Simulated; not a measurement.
# BaSc2Ru: the cost of one run

Method: DFT PBE, scalar-relativistic, plane waves, PAW.

## 1. The system as given

The structure is tetragonal, space group P4/mmm (No. 123). The conventional cell has a = 3.259 Å, b = 3.259 Å, c = 7.623 Å, α = 90.00°, β = 90.00°, γ = 90.00°. Mg (site symmetry 4/mmm) has 8 Sc at 3.25 Å and 4 Mg at 3.26 Å as nearest neighbours. Sc (site symmetry 4mm) is surrounded by 4 Ru at 2.76 Å and 1 Sc at 3.03 Å. Around Ru (site symmetry 4/mmm) lie 8 Sc at 2.76 Å.

As a file:

```cif
data_structure
_symmetry_space_group_name_H-M 'P 1'
_symmetry_Int_Tables_number 1
_cell_length_a 3.2590
_cell_length_b 3.2590
_cell_length_c 7.6234
_cell_angle_alpha 90.000
_cell_angle_beta 90.000
_cell_angle_gamma 90.000
_cell_volume 80.97
loop_
_atom_site_label
_atom_site_type_symbol
_atom_site_fract_x
_atom_site_fract_y
_atom_site_fract_z
_atom_site_occupancy
Mg1 Mg 0.00000 0.00000 0.50000 1
Sc1 Sc 0.50000 0.50000 0.80134 1
Sc2 Sc 0.50000 0.50000 0.19866 1
Ru1 Ru 0.00000 0.00000 0.00000 1
```

The structure comes from the Materials Project (structure only).

## 2. Substitution of an element, cell strained: Mg → Ba, first probe

The change: Ba takes all sites of Mg, and lengths are scaled by 1.071 as a first guess of the size; strain xx, yy, zz, yz, xz, xy = +2.3, +2.3, +3.8, +0.0, +0.0, +0.0 %; atoms moved by 0.10 Å root mean square, at most 0.14 Å.

The input, input.yaml:

```yaml
crystal:
  lattice:
    - [3.5716308564, 0.0, 0.0]
    - [0.0, 3.5716308564, 0.0]
    - [0.0, 0.0, 8.4771703522]
  atoms:
    - { symbol: Ba, position: [0.0, 0.0, 0.5] }
    - { symbol: Sc, position: [0.5, 0.5, 0.8198916741] }
    - { symbol: Sc, position: [0.5, 0.5, 0.1801083259] }
    - { symbol: Ru, position: [0.0, 0.0, 0.0] }
basis:
  ecutwfc: 420
kpoints:
  mp_grid: { grid: [6, 6, 2] }
hamiltonian:
  xc: pbe
scf:
  occupations: { method: gaussian, width: 0.1 }
output:
  forces: true
  stress: true
  eigenvalues: true
```

The run is started by

```bash
dft run input.yaml --threads 1 --pin off --max-ram 1331MiB --backend cpu --events-out ev --progress --plain --runs-dir out
```

What time and memory should one allow on 1 thread of an Arm CPU, shared host?

About 4.5 s, with a peak of 0.39 GiB.
